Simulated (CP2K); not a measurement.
**GFN0-xTB run of C2H5NOSi (SMILES C1=NCO[SiH2]1)**

What is the energy change on altering one bond length of C2H5NOSi at GFN0-xTB? 

Program for the calculation: CP2K 2026.2.

3 further runs of the same task are left out: 1 that didn't finish, 2 set aside as unsound or not needed.

**1. The molecule**

C2H5NOSi: 10 atoms, total charge 0, spin state singlet. As SMILES, `C1=NCO[SiH2]1`. The coordinates come from a GFN2-xTB relaxation. This is one conformer, not always the lowest.

Bond lengths: C1–N2 1.265 Å, N2–C3 1.418 Å, C3–O4 1.410 Å, C1–Si5 1.903 Å, O4–Si5 1.636 Å, C1–H6 1.079 Å, C3–H7 1.097 Å, C3–H8 1.097 Å, Si5–H9 1.457 Å, Si5–H10 1.457 Å. Some angles: C1–N2–C3 113.7°, N2–C1–Si5 110.8°, N2–C3–O4 113.0°, C3–O4–Si5 113.9°, C1–Si5–O4 88.7°, N2–C1–H6 117.6°, Si5–C1–H6 131.6°, N2–C3–H7 108.7°, N2–C3–H8 108.8°, O4–C3–H7 109.1°.

**2. A single-point energy at GFN0-xTB**

File qs.inp:

```
&GLOBAL
  PROJECT qs
  RUN_TYPE ENERGY
  PRINT_LEVEL MEDIUM
&END GLOBAL

&FORCE_EVAL
  METHOD Quickstep
  &DFT
    &QS
      METHOD XTB
      EPS_DEFAULT 1.0E-10
      &XTB
        GFN_TYPE 0
        CHECK_ATOMIC_CHARGES F
      &END XTB
    &END QS
    &POISSON
      PERIODIC NONE
      POISSON_SOLVER ANALYTIC
    &END POISSON
    &SCF
      SCF_GUESS ATOMIC
      EPS_SCF 1.0E-06
      MAX_SCF 150
      ADDED_MOS 2
      &DIAGONALIZATION
        ALGORITHM STANDARD
      &END DIAGONALIZATION
      &MIXING
        METHOD DIRECT_P_MIXING
        ALPHA 0.4
      &END MIXING
      &SMEAR ON
        METHOD FERMI_DIRAC
        ELECTRONIC_TEMPERATURE [K] 300
      &END SMEAR
    &END SCF
    &PRINT
      &MOMENTS
        PERIODIC F
        REFERENCE COM
        MAX_MOMENT 1
      &END MOMENTS
      &MO ON
        ENERGIES T
        OCCUPATION_NUMBERS T
        NDIGITS 6
        &EACH
          QS_SCF 0
        &END EACH
        ADD_LAST NUMERIC
      &END MO
      &HIRSHFELD OFF
      &END HIRSHFELD
    &END PRINT
  &END DFT
  &SUBSYS
    &CELL
      ABC 13 14.1 13.1
      PERIODIC NONE
    &END CELL
    &COORD
      C      5.747780     7.519195     7.462350
      N      5.886940     6.264325     7.537220
      C      6.861990     5.745215     6.647490
      O      7.477500     6.742555     5.863570
      Si     6.922550     8.253495     6.158400
      H      5.020720     7.980685     8.112600
      H      6.381480     5.015115     5.985240
      H      7.630310     5.223465     7.230530
      H      7.979280     9.084885     6.719700
      H      6.238540     8.786415     4.987400
    &END COORD
  &END SUBSYS
&END FORCE_EVAL
```

Command:

```sh
OMP_NUM_THREADS=1 cp2k.psmp qs.inp > qs.out
```

Output:

```text
CP2K| version string:                                       CP2K version 2026.2
[...]
 GLOBAL| Method name                                                        CP2K
[...]
 GLOBAL| Run type                                                         ENERGY
[...]
                             - Atoms:                                         10
[...]
                             - Spherical basis functions:                     35
[...]
 Number of electrons:                                                         28
[...]
  Fermi energy:                                                -0.33611722824400
[...]
 TB_DIPOLE| Moment [Debye]          0.50103146       2.02589155      -0.85273827
 TB_DIPOLE| Derivative [a.u.]       0.00000000       0.00000000       0.00000000
[...]
 ENERGY| Total FORCE_EVAL ( QS ) energy [hartree]            -15.020840313102092
[...]
```

Wall time 1.1 s (1 thread of Intel Xeon Platinum 8259CL at 2.50GHz (Skylake/Cascade Lake), shared host); peak memory 0.19 GiB.

**3. The distorted shape at the same level**

File job.inp:

```
&GLOBAL
  PROJECT job
  RUN_TYPE ENERGY
  PRINT_LEVEL MEDIUM
&END

&FORCE_EVAL
  METHOD QS
  &DFT
    # Quickstep
    &QS
      METHOD XTB
      EPS_DEFAULT 1.0E-10
      &XTB
        GFN_TYPE 0
        CHECK_ATOMIC_CHARGES F
      &END
    &END
    # cluster boundary conditions
    &POISSON
      PERIODIC NONE
      POISSON_SOLVER ANALYTIC
    &END
    &SCF
      SCF_GUESS ATOMIC
      EPS_SCF 1.0E-06
      MAX_SCF 150
      ADDED_MOS 2
      &DIAGONALIZATION
        ALGORITHM STANDARD
      &END
      &MIXING
        METHOD DIRECT_P_MIXING
        ALPHA 0.4
      &END
      &SMEAR ON
        METHOD FERMI_DIRAC
        ELECTRONIC_TEMPERATURE [K] 300
      &END
    &END
    &PRINT
      &MOMENTS
        PERIODIC F
        REFERENCE COM
        MAX_MOMENT 1
      &END
      &MO ON
        ENERGIES T
        OCCUPATION_NUMBERS T
        NDIGITS 6
        &EACH
          QS_SCF 0
        &END
        ADD_LAST NUMERIC
      &END
      &HIRSHFELD OFF
      &END
    &END
  &END
  &SUBSYS
    # vacuum box
    &CELL
      ABC 13 14.3 14.3
      PERIODIC NONE
    &END
    &COORD
      C      5.747780     7.501966     8.647857
      N      5.886940     6.247097     8.722727
      C      6.861990     5.727986     7.832997
      O      7.477500     6.725326     7.049077
      Si     6.922550     8.236266     7.343907
      H      5.020720     7.963456     9.298107
      H      6.381480     4.997886     7.170747
      H      7.630310     5.206236     8.416037
      H      7.979280     9.067656     7.905207
      H      5.554522     9.302114     5.001893
    &END
  &END
&END
```

Command:

```sh
OMP_NUM_THREADS=1 cp2k.psmp -i job.inp > job.out 2>&1
```

Output:

```text
CP2K| version string:                                       CP2K version 2026.2
[...]
 GLOBAL| Method name                                                        CP2K
[...]
 GLOBAL| Run type                                                         ENERGY
[...]
                             - Atoms:                                         10
[...]
                             - Spherical basis functions:                     35
[...]
 Number of electrons:                                                         28
[...]
  Fermi energy:                                                -0.35745360778256
[...]
 TB_DIPOLE| Moment [Debye]          5.64670150      -2.49994777       8.04756832
 TB_DIPOLE| Derivative [a.u.]       0.00000000       0.00000000       0.00000000
[...]
 ENERGY| Total FORCE_EVAL ( QS ) energy [hartree]            -14.939131582267557
[...]
```

Run time: 1.1 s. Hardware: 1 thread of Intel Xeon Platinum 8259CL at 2.50GHz (Skylake/Cascade Lake), shared host; peak memory 0.19 GiB.

**4. Summary of results**

At GFN0-xTB:

```
                                                           quantity         value
                                          first shape: total energy  -15.02084 Eh
             first shape: dipole moment (from atomic charges alone)        2.25 D
                                           first shape: HOMO energy     -11.15 eV
                                           first shape: LUMO energy      -8.25 eV
                                         first shape: HOMO–LUMO gap       2.90 eV
                                     first shape: dispersion energy  -8.08 kJ/mol
                                      distorted shape: total energy  -14.93913 Eh
         distorted shape: dipole moment (from atomic charges alone)       10.14 D
                                       distorted shape: HOMO energy     -11.22 eV
                                       distorted shape: LUMO energy      -8.83 eV
                                     distorted shape: HOMO–LUMO gap       2.39 eV
                                 distorted shape: dispersion energy  -8.12 kJ/mol
energy change with the Si5–H10 bond stretched from 1.457 to 2.914 Å      2.223 eV
```

One bond (distorted shape) is far stretched, which a spin-restricted single reference describes badly. With the Si5–H10 bond stretched from 1.457 to 2.914 Å the energy rises by 2.22 eV (215 kJ/mol). The first shape isn't relaxed at this level, so the change isn't measured from a minimum. A restricted reference can't describe the breaking bond well at this length. The dipole (first shape) comes from point charges on the atoms alone, without atomic dipoles, so it is partial. The dipole (distorted shape) comes from point charges on the atoms alone, without atomic dipoles, so it is partial.
